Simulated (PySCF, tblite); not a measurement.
# C₂BrF₂N: NMR shieldings, part 2 of 2

tblite 0.8.0 and PySCF 2.14.0. Atoms count from 0.

## Step 7: NMR shieldings: B3LYP/pcJ-1 Br:dyall-v2z (B3LYP), spin–orbit

Job settings and geometry (Å):

```
{"job": {"kind": "hnmr", "xc": "B3LYP", "basis": {"default": "pcJ-1", "Br": "dyall-v2z"}, "rel": "so"}, "charge": 0, "multiplicity": 1}
N      2.117792     0.366528     0.499224
C      1.010711     0.209135     0.209799
C     -0.402900     0.022028    -0.166805
F     -1.109539     1.093218     0.172012
F     -0.506906    -0.158002    -1.477505
Br    -1.106077    -1.534251     0.752796
```

Method: B3LYP/pcJ-1 Br:dyall-v2z GIAO NMR shielding, X2C with spin-orbit coupling, screened-nuclear two-electron part, Gaussian nuclei, gas phase.

Output:

```text
spin-free SCF
coarse grid: 33416 points
cycle   1  E = -2937.0092505207  dE =  9.107e-01  |g| = 9.678e-01  |ddm| = 2.511e+00
cycle   2  E = -2936.3482455939  dE =  6.610e-01  |g| = 2.108e+00  |ddm| = 1.804e+00
cycle   3  E = -2937.1667187582  dE = -8.185e-01  |g| = 3.183e-01  |ddm| = 1.339e+00
cycle   4  E = -2937.1825208598  dE = -1.580e-02  |g| = 1.318e-01  |ddm| = 2.335e-01
cycle   5  E = -2937.1860222068  dE = -3.501e-03  |g| = 1.902e-02  |ddm| = 8.510e-02
cycle   6  E = -2937.1860643321  dE = -4.213e-05  |g| = 3.733e-03  |ddm| = 1.508e-02
cycle   7  E = -2937.1860660026  dE = -1.670e-06  |g| = 1.310e-03  |ddm| = 3.886e-03
final grid: 69696 points
cycle   8  E = -2937.1861602439  dE =  2.900e-07  |g| = 1.956e-03  |ddm| = 2.459e-03
cycle   9  E = -2937.1861592112  dE =  1.033e-06  |g| = 3.160e-03  |ddm| = 3.803e-03
cycle  10  E = -2937.1861607545  dE = -1.543e-06  |g| = 6.637e-04  |ddm| = 2.454e-03
cycle  11  E = -2937.1861608443  dE = -8.977e-08  |g| = 5.093e-05  |ddm| = 3.749e-04
cycle  12  E = -2937.1861608448  dE = -5.293e-10  |g| = 6.021e-06  |ddm| = 4.512e-05
converged SCF energy = -2937.1861608448
two-component SCF
cycle   1  E = -2937.1192769884  dE = -2.937e+03  |FDS-SDF| = 2.195e+01
cycle   2  E = -2937.2643293548  dE = -1.451e-01  |FDS-SDF| = 7.797e-02
cycle   3  E = -2937.2644446419  dE = -1.153e-04  |FDS-SDF| = 3.612e-03
cycle   4  E = -2937.2644548564  dE = -1.021e-05  |FDS-SDF| = 2.105e-03
cycle   5  E = -2937.2644561037  dE = -1.247e-06  |FDS-SDF| = 9.338e-04
cycle   6  E = -2937.2644566839  dE = -5.802e-07  |FDS-SDF| = 4.127e-04
cycle   7  E = -2937.2644567177  dE = -3.381e-08  |FDS-SDF| = 1.950e-04
cycle   8  E = -2937.2644567264  dE = -8.699e-09  |FDS-SDF| = 5.503e-05
converged, E = -2937.2644567264

Field gradients (au) and densities at the nuclei (bohr^-3)
atom        Vxx        Vyy        Vzz        centre      nuclear mean
  0 N      0.4720     0.5486    -1.0206        205.633        205.628
  1 C      0.1314     0.1478    -0.2792        126.327        126.325
  2 C      0.0261     0.2113    -0.2375        125.912        125.910
  3 F     -1.4541    -1.5531     3.0072        449.818        449.799
  4 F     -1.4553    -1.5525     3.0078        449.818        449.799
  5 Br    -4.4722    -4.4876     8.9598      40822.447      40762.499
without picture change
  5 Br                           9.2613                     66252.060

Core orbital energies (eV)
atom   shell        mean    spread
  5 Br 1s       -13354.039   0.000
  5 Br 2s        -1750.606   0.000
  5 Br 3s         -245.934   0.000
  5 Br 4s          -23.058   0.000
  5 Br 2p1/2     -1575.387   0.000
  5 Br 2p3/2     -1528.083   0.080
  5 Br 3p1/2      -184.747   0.000
  5 Br 3p3/2      -177.820   0.263
  5 Br 3d3/2       -71.630   0.287
  5 Br 3d5/2       -70.540   0.389

Shielding tensors (ppm)
atom      isotropic    diamagn.    paramagn.     s11        s22        s33       span
  0 N       -52.65      336.84     -389.49    -215.77    -188.45     246.26     462.04
  1 C        65.88      259.92     -194.04     -54.94     -47.60     300.19     355.12
  2 C        79.67      233.72     -154.05      53.67      74.54     110.80      57.14
  3 F       232.50      468.78     -236.27     150.99     262.55     283.97     132.98
  4 F       232.51      468.77     -236.26     150.94     262.66     283.93     133.00
  5 Br     1811.77     2985.76    -1173.98    1011.33    1275.75    3148.23    2136.90
```

It took 53 s on 1 thread of AMD EPYC 9R45, shared host; peak memory 1.3 GiB.

From this job:

```tsv
quantity	value
energy from spin-orbit coupling	-0.0783 Eh
```

## Step 8: NMR shieldings: BHandHLYP/pcJ-1 Br:dyall-v2z (BHandHLYP), spin–orbit

Job settings and geometry (Å):

```
{"job": {"kind": "hnmr", "xc": "BHandHLYP", "basis": {"default": "pcJ-1", "Br": "dyall-v2z"}, "rel": "so"}, "charge": 0, "multiplicity": 1}
N      2.117792     0.366528     0.499224
C      1.010711     0.209135     0.209799
C     -0.402900     0.022028    -0.166805
F     -1.109539     1.093218     0.172012
F     -0.506906    -0.158002    -1.477505
Br    -1.106077    -1.534251     0.752796
```

With the program's defaults for keys left out, this is: BHandHLYP/pcJ-1 Br:dyall-v2z GIAO NMR shielding, X2C with spin-orbit coupling, screened-nuclear two-electron part, Gaussian nuclei, gas phase.

Output:

```text
spin-free SCF
coarse grid: 33416 points
cycle   1  E = -2936.7468468134  dE =  1.021e+00  |g| = 1.009e+00  |ddm| = 2.464e+00
cycle   2  E = -2936.4770027715  dE =  2.698e-01  |g| = 1.601e+00  |ddm| = 1.504e+00
cycle   3  E = -2936.9517478471  dE = -4.747e-01  |g| = 1.882e-01  |ddm| = 9.570e-01
cycle   4  E = -2936.9568953821  dE = -5.148e-03  |g| = 9.501e-02  |ddm| = 1.468e-01
cycle   5  E = -2936.9586978791  dE = -1.802e-03  |g| = 1.171e-02  |ddm| = 6.568e-02
cycle   6  E = -2936.9587126128  dE = -1.473e-05  |g| = 3.379e-03  |ddm| = 8.093e-03
cycle   7  E = -2936.9587143272  dE = -1.714e-06  |g| = 7.153e-04  |ddm| = 3.571e-03
final grid: 69696 points
cycle   8  E = -2936.9587808809  dE = -9.180e-08  |g| = 5.838e-04  |ddm| = 1.266e-03
cycle   9  E = -2936.9587808083  dE =  7.267e-08  |g| = 8.586e-04  |ddm| = 7.963e-04
cycle  10  E = -2936.9587809505  dE = -1.423e-07  |g| = 1.248e-04  |ddm| = 5.001e-04
cycle  11  E = -2936.9587809537  dE = -3.135e-09  |g| = 3.853e-05  |ddm| = 1.117e-04
converged SCF energy = -2936.9587809537
two-component SCF
cycle   1  E = -2936.8920210063  dE = -2.937e+03  |FDS-SDF| = 2.192e+01
cycle   2  E = -2937.0363401190  dE = -1.443e-01  |FDS-SDF| = 1.884e-01
cycle   3  E = -2937.0367190696  dE = -3.790e-04  |FDS-SDF| = 1.102e-02
cycle   4  E = -2937.0367658742  dE = -4.680e-05  |FDS-SDF| = 3.721e-03
cycle   5  E = -2937.0367832720  dE = -1.740e-05  |FDS-SDF| = 2.066e-03
cycle   6  E = -2937.0367874097  dE = -4.138e-06  |FDS-SDF| = 9.310e-04
cycle   7  E = -2937.0367884868  dE = -1.077e-06  |FDS-SDF| = 1.750e-04
cycle   8  E = -2937.0367884966  dE = -9.843e-09  |FDS-SDF| = 1.022e-04
cycle   9  E = -2937.0367885003  dE = -3.628e-09  |FDS-SDF| = 1.820e-05
converged, E = -2937.0367885003

Field gradients (au) and densities at the nuclei (bohr^-3)
atom        Vxx        Vyy        Vzz        centre      nuclear mean
  0 N      0.4940     0.5769    -1.0708        205.370        205.365
  1 C      0.1418     0.1640    -0.3057        126.124        126.122
  2 C      0.0282     0.2085    -0.2367        125.685        125.683
  3 F     -1.5050    -1.6096     3.1146        449.389        449.370
  4 F     -1.5057    -1.6092     3.1150        449.389        449.370
  5 Br    -4.6423    -4.6521     9.2943      40795.357      40735.630
without picture change
  5 Br                           9.6093                     66198.047

Core orbital energies (eV)
atom   shell        mean    spread
  5 Br 1s       -13431.929   0.000
  5 Br 2s        -1779.376   0.000
  5 Br 3s         -258.230   0.000
  5 Br 4s          -25.728   0.000
  5 Br 2p1/2     -1599.355   0.000
  5 Br 2p3/2     -1551.646   0.063
  5 Br 3p1/2      -194.817   0.000
  5 Br 3p3/2      -187.732   0.234
  5 Br 3d3/2       -77.685   0.292
  5 Br 3d5/2       -76.557   0.394

Shielding tensors (ppm)
atom      isotropic    diamagn.    paramagn.     s11        s22        s33       span
  0 N       -57.74      335.64     -393.38    -223.67    -197.29     247.73     471.40
  1 C        69.57      260.07     -190.51     -52.63     -46.10     307.43     360.07
  2 C        93.38      231.81     -138.42      71.01      85.21     123.93      52.91
  3 F       258.83      468.50     -209.67     175.02     290.90     310.57     135.56
  4 F       258.81      468.49     -209.68     174.97     290.92     310.54     135.57
  5 Br     1928.98     2985.51    -1056.53    1179.33    1415.48    3192.14    2012.80
```

It took 62 s on 1 thread of AMD EPYC 9R45, shared host; peak memory 1.3 GiB.

Key values:

```tsv
quantity	value
energy from spin-orbit coupling	-0.0780 Eh
```

## Step 9: Shieldings side by side

```tsv
run	Br5	F3	F4	N0	C2	C1	time
step 5, PBE/pcJ-1 Br:dyall-v2z (PBE), spin–orbit	1798.8	210.8	210.9	-45.3	75.2	66.9	17 s
step 6, KT2/pcJ-1 Br:dyall-v2z (KT2), spin–orbit	1864.5	210.7	210.7	-18.8	86.3	80.5	17 s
step 7, B3LYP/pcJ-1 Br:dyall-v2z (B3LYP), spin–orbit	1811.8	232.5	232.5	-52.7	79.7	65.9	53 s
step 8, BHandHLYP/pcJ-1 Br:dyall-v2z (BHandHLYP), spin–orbit	1929.0	258.8	258.8	-57.7	93.4	69.6	62 s
```

## Step 10: What came out

What follows sums up all 2 parts.

| quantity | value |
| --- | --- |
| strongest single infrared mode (GFN2-xTB) | 1064 cm⁻¹, 228 km/mol |
| zero-point energy (GFN2-xTB) | 11.9 kcal/mol |
| point group | Cs |
| rotational constants (main isotopes) | 3.48, 1.74, 1.45 GHz |
| energy from spin-orbit coupling (step 5, PBE/pcJ-1 Br:dyall-v2z (PBE), spin–orbit) | -0.0783 Eh |
| shieldings (step 5, PBE/pcJ-1 Br:dyall-v2z (PBE), spin–orbit) | N0 -45.3, C1 66.9, C2 75.2, F3 210.8, F4 210.9, Br5 1798.8 ppm |
| energy from spin-orbit coupling (step 6, KT2/pcJ-1 Br:dyall-v2z (KT2), spin–orbit) | -0.0783 Eh |
| shieldings (step 6, KT2/pcJ-1 Br:dyall-v2z (KT2), spin–orbit) | N0 -18.8, C1 80.5, C2 86.3, F3 210.7, F4 210.7, Br5 1864.5 ppm |
| energy from spin-orbit coupling (step 7, B3LYP/pcJ-1 Br:dyall-v2z (B3LYP), spin–orbit) | -0.0783 Eh |
| shieldings (step 7, B3LYP/pcJ-1 Br:dyall-v2z (B3LYP), spin–orbit) | N0 -52.7, C1 65.9, C2 79.7, F3 232.5, F4 232.5, Br5 1811.8 ppm |
| energy from spin-orbit coupling (step 8, BHandHLYP/pcJ-1 Br:dyall-v2z (BHandHLYP), spin–orbit) | -0.0780 Eh |
| shieldings (step 8, BHandHLYP/pcJ-1 Br:dyall-v2z (BHandHLYP), spin–orbit) | N0 -57.7, C1 69.6, C2 93.4, F3 258.8, F4 258.8, Br5 1929.0 ppm |

In words: All 12 modes are real, so the xTB geometry is a minimum. The strongest single mode, at 1064 cm⁻¹, moves mainly C2. GFN2-xTB is a fitted tight-binding method: band positions and strengths are rough. Its intensities can rank the bands wrongly. Relaxing lowered the energy by 0.052 eV in 7 steps; the close pair that moved most is C2–Br5, from 1.984 to 1.940 Å (PBE0/def2-SVP). In step 5, Br5 has the widest tensor, 2108 ppm. Br5 moves most between the runs, by 130 ppm; the labels say what changes from run to run.
